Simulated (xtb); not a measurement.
# One shape, several levels: CH4ClNSi (SMILES C=N[SiH2]Cl)

Wanted: a comparison of 4 runs (GFN-FF, GFN2-xTB, GFN0-xTB, GFN1-xTB) of CH4ClNSi. 

The calculation is run with xtb 6.7.1 later snapshot.

3 further runs of the same task are left out: 3 set aside as unsound or not needed.

## Step 1: The system as given

CH4ClNSi: 8 atoms, total charge 0, spin state singlet. As SMILES, `C=N[SiH2]Cl`. The shape was relaxed beforehand at GFN2-xTB. This is one conformer, not always the lowest.

Bond lengths: C1–N2 1.246 Å, N2–Si3 1.719 Å, Si3–Cl4 2.011 Å, C1–H5 1.093 Å, C1–H6 1.087 Å, Si3–H7 1.463 Å, Si3–H8 1.456 Å. Angles: C1–N2–Si3 137.0°, N2–Si3–Cl4 103.6°, N2–C1–H5 124.9°, N2–C1–H6 119.2°, N2–Si3–H7 118.7°, N2–Si3–H8 103.1°, Cl4–Si3–H7 107.5°, Cl4–Si3–H8 110.9°, H5–C1–H6 115.9°, H7–Si3–H8 112.6°.

## Step 2: Energy and forces at GFN-FF (run 1)

geom.xyz

```xyz
8
CH4ClNSi
C     -0.268870     1.556570    -0.048560
N     -0.382660     0.398310     0.396350
Si     0.316980    -1.141000     0.087360
Cl    -1.257520    -2.283180    -0.424880
H      0.418040     1.856130    -0.844860
H     -0.886760     2.348390     0.368340
H      1.312590    -1.259310    -0.977460
H      0.840300    -1.533110     1.387990
```

On the command line:

```
xtb --grad --gff -- geom.xyz | tee geom.out
```

Log:

```text
* xtb version 6.7.1
[...]
         ::                     SUMMARY                     ::
         :::::::::::::::::::::::::::::::::::::::::::::::::::::
         :: total energy              -1.027811347851 Eh    ::
         :: gradient norm              0.040941364188 Eh/a0 ::
         ::.................................................::
         :: bond energy               -1.071961286885 Eh    ::
         :: angle energy               0.023906831623 Eh    ::
         :: torsion energy             0.000067518472 Eh    ::
         :: repulsion energy           0.050735024123 Eh    ::
         :: electrostat energy        -0.027445773720 Eh    ::
         :: dispersion energy         -0.003676495602 Eh    ::
         :: HB energy                 -0.000000001397 Eh    ::
         :: XB energy                  0.000000000000 Eh    ::
         :: bonded atm energy          0.000562835537 Eh    ::
         :: external energy            0.000000000000 Eh    ::
         :: add. restraining           0.000000000000 Eh    ::
         :: total charge               0.000000000000 e     ::
[...]
molecular dipole:
                 x           y           z       tot (Debye)
 q only:        0.759       0.447      -0.074       2.246
           -------------------------------------------------
          | TOTAL ENERGY               -1.027811347851 Eh   |
          | GRADIENT NORM               0.040941364188 Eh/α |
           -------------------------------------------------
########################################################################
[WARNING] Runtime exception occurred
-1- gfnff_setup: Could not read topology file.
########################################################################
[...]
```

Standard error:

```text
normal termination of xtb
```

Wall time 0.013 s (1 thread of Arm Neoverse V2, shared host).

## Step 3: Energy and gradient at GFN2-xTB (run 2)

coord

```
$coord
     -0.508090663128      2.941490993809     -0.091765100612  c
     -0.723122598849      0.752696812700      0.748992949495  n
      0.599005386984     -2.156177508198      0.165086474247  si
     -2.376368396239     -4.314584893223     -0.802906835831  cl
      0.789981109139      3.507577351702     -1.596554013651  h
     -1.675733538273      4.437813933810      0.696061720745  h
      2.480435613923     -2.379751006002     -1.847131697777  h
      1.587936862523     -2.897158018925      2.622920963719  h
$end
```

On the command line:

```
xtb coord --grad --gfn 2 --json --chrg 0 -P 1 | tee out.txt
```

Log:

```text
* xtb version 6.7.1
[...]
          :  # basis functions                  32          :
[...]
          :  # electrons                        24          :
[...]
          :  Hamiltonian                  GFN2-xTB          :
[...]
          :  net charge                          0          :
          :  unpaired electrons                  0          :
[...]
   *** convergence criteria satisfied after 15 iterations ***
[...]
         ::                     SUMMARY                     ::
         :::::::::::::::::::::::::::::::::::::::::::::::::::::
         :: total energy             -13.410642042697 Eh    ::
         :: gradient norm              0.000437786109 Eh/a0 ::
         :: HOMO-LUMO gap              2.758140216271 eV    ::
         ::.................................................::
         :: SCC energy               -13.537095057652 Eh    ::
         :: -> isotropic ES            0.025555947568 Eh    ::
         :: -> anisotropic ES          0.002020029465 Eh    ::
         :: -> anisotropic XC          0.009696058246 Eh    ::
         :: -> dispersion             -0.004820442558 Eh    ::
         :: repulsion energy           0.126453014955 Eh    ::
         :: add. restraining           0.000000000000 Eh    ::
         :: total charge              -0.000000000000 e     ::
         :::::::::::::::::::::::::::::::::::::::::::::::::::::
[...]
        12        2.0000           -0.3849093             -10.4739 (HOMO)
        13                         -0.2835495              -7.7158 (LUMO)
[...]
     #   Z          covCN         q      C6AA      α(0)
     1   6          2.801     0.056    26.721     8.468
     2   7          1.732    -0.257    27.465     7.754
     3  14          3.505     0.501   100.367    19.375
     4  17          0.805    -0.252   107.052    15.828
     5   1          0.924     0.029     2.604     2.524
     6   1          0.925     0.061     2.183     2.311
     7   1          0.919    -0.069     4.587     3.350
     8   1          0.920    -0.069     4.579     3.347
[...]
     #   Z sym  total        # sym  WBO       # sym  WBO       # sym  WBO
 ---------------------------------------------------------------------------
     1   6      3.952 --     2      1.997     6      0.957     5      0.955
     2   7      3.257 --     1      1.997     3      1.118
     3  14      4.005 --     2      1.118     4      1.076     8      0.882
                             7      0.881
     4  17      1.198 --     3      1.076
     5   1      0.999 --     1      0.955
     6   1      0.996 --     1      0.957
     7   1      0.995 --     3      0.881
     8   1      0.995 --     3      0.882
 ---------------------------------------------------------------------------
[...]
molecular dipole:
                 x           y           z       tot (Debye)
 q only:        0.697       0.717       0.032
   full:        0.774       0.920      -0.136       3.074
molecular quadrupole (traceless):
[...]
          | TOTAL ENERGY              -13.410642042697 Eh   |
          | GRADIENT NORM               0.000437786109 Eh/α |
          | HOMO-LUMO GAP               2.758140216271 eV   |
           -------------------------------------------------
[...]
```

Standard error:

```text
normal termination of xtb
```

It took 0.022 s on 1 thread of Arm Neoverse V2, shared host.

Run 3 isn't shown in full; the table further down has it.

## Step 4: Energy and forces at GFN1-xTB (run 4)

input.inp

```
$chrg 0
$spin 0
$end
```

geom.xyz, as its differences from that of step 2:

```diff
@@ -1,3 +1,3 @@
 8
-CH4ClNSi
+
 C     -0.268870     1.556570    -0.048560
```

On the command line:

```
xtb geom.xyz --json --gfn 1 --grad -I input.inp > geom.out
```

Log:

```text
* xtb version 6.7.1
[...]
          :  # basis functions                  36          :
[...]
          :  # electrons                        24          :
[...]
          :  Hamiltonian                  GFN1-xTB          :
[...]
          :  net charge                          0          :
          :  unpaired electrons                  0          :
[...]
   *** convergence criteria satisfied after 11 iterations ***
[...]
         ::                     SUMMARY                     ::
         :::::::::::::::::::::::::::::::::::::::::::::::::::::
         :: total energy             -13.634969393305 Eh    ::
         :: gradient norm              0.038714240505 Eh/a0 ::
         :: HOMO-LUMO gap              3.133023999696 eV    ::
         ::.................................................::
         :: SCC energy               -13.761779239032 Eh    ::
         :: -> electrostatic           0.015923702541 Eh    ::
         :: repulsion energy           0.129519721236 Eh    ::
         :: dispersion energy         -0.002709875510 Eh    ::
         :: halogen bond corr.         0.000000000000 Eh    ::
         :: add. restraining           0.000000000000 Eh    ::
         :: total charge              -0.000000000000 e     ::
         :::::::::::::::::::::::::::::::::::::::::::::::::::::
[...]
        12        2.0000           -0.4020098             -10.9392 (HOMO)
        13                         -0.2868733              -7.8062 (LUMO)
[...]
     #   Z sym  total        # sym  WBO       # sym  WBO       # sym  WBO
 ---------------------------------------------------------------------------
     1   6      3.959 --     2      1.889     6      0.971     5      0.968
     2   7      3.228 --     1      1.889     3      1.260
     3  14      4.680 --     4      1.431     2      1.260     8      0.937
                             7      0.934
     4  17      1.494 --     3      1.431
     5   1      1.007 --     1      0.968
     6   1      1.021 --     1      0.971
     7   1      0.991 --     3      0.934
     8   1      0.992 --     3      0.937
 ---------------------------------------------------------------------------
[...]
          | TOTAL ENERGY              -13.634969393305 Eh   |
          | GRADIENT NORM               0.038714240505 Eh/α |
          | HOMO-LUMO GAP               3.133023999696 eV   |
           -------------------------------------------------
[...]
```

Standard error:

```text
normal termination of xtb
```

It took 0.022 s on 1 thread of Arm Neoverse V2, shared host.

## Step 5: The series

```csv
run,level,energy (Eh),dipole moment (D),dispersion energy (kJ/mol),largest force (eV/Å),wall time
1,GFN-FF,-1.027811,2.25,-9.65,1.139,0.013 s
2,GFN2-xTB,-13.410642,3.07,-12.66,0.014,0.022 s
3,GFN0-xTB,-13.428435,3.27,-5.23,0.879,0.017 s
4,GFN1-xTB,-13.634969,2.63,-7.11,1.276,0.022 s
```

## Step 6: Summary of results

| quantity | value |
| --- | --- |
| run 4: total energy | -13.63497 Eh |
| run 4: dipole moment | 2.63 D |
| run 4: HOMO energy | -10.94 eV |
| run 4: LUMO energy | -7.81 eV |
| run 4: HOMO–LUMO gap | 3.13 eV |
| run 4: dispersion energy | -7.11 kJ/mol |
| run 4: largest force on an atom | 1.276 eV/Å |

In words: The dipole moment (its size) runs from 2.25 D (GFN-FF) to 3.27 D (GFN0-xTB). Over runs 2, 3, 4 the HOMO–LUMO gap runs from 2.76 eV (GFN2-xTB) to 3.60 eV (GFN0-xTB). Force-field and semi-empirical energies have zeros of their own, so their totals don't compare. All runs together took 0.074 s, the longest 0.022 s.
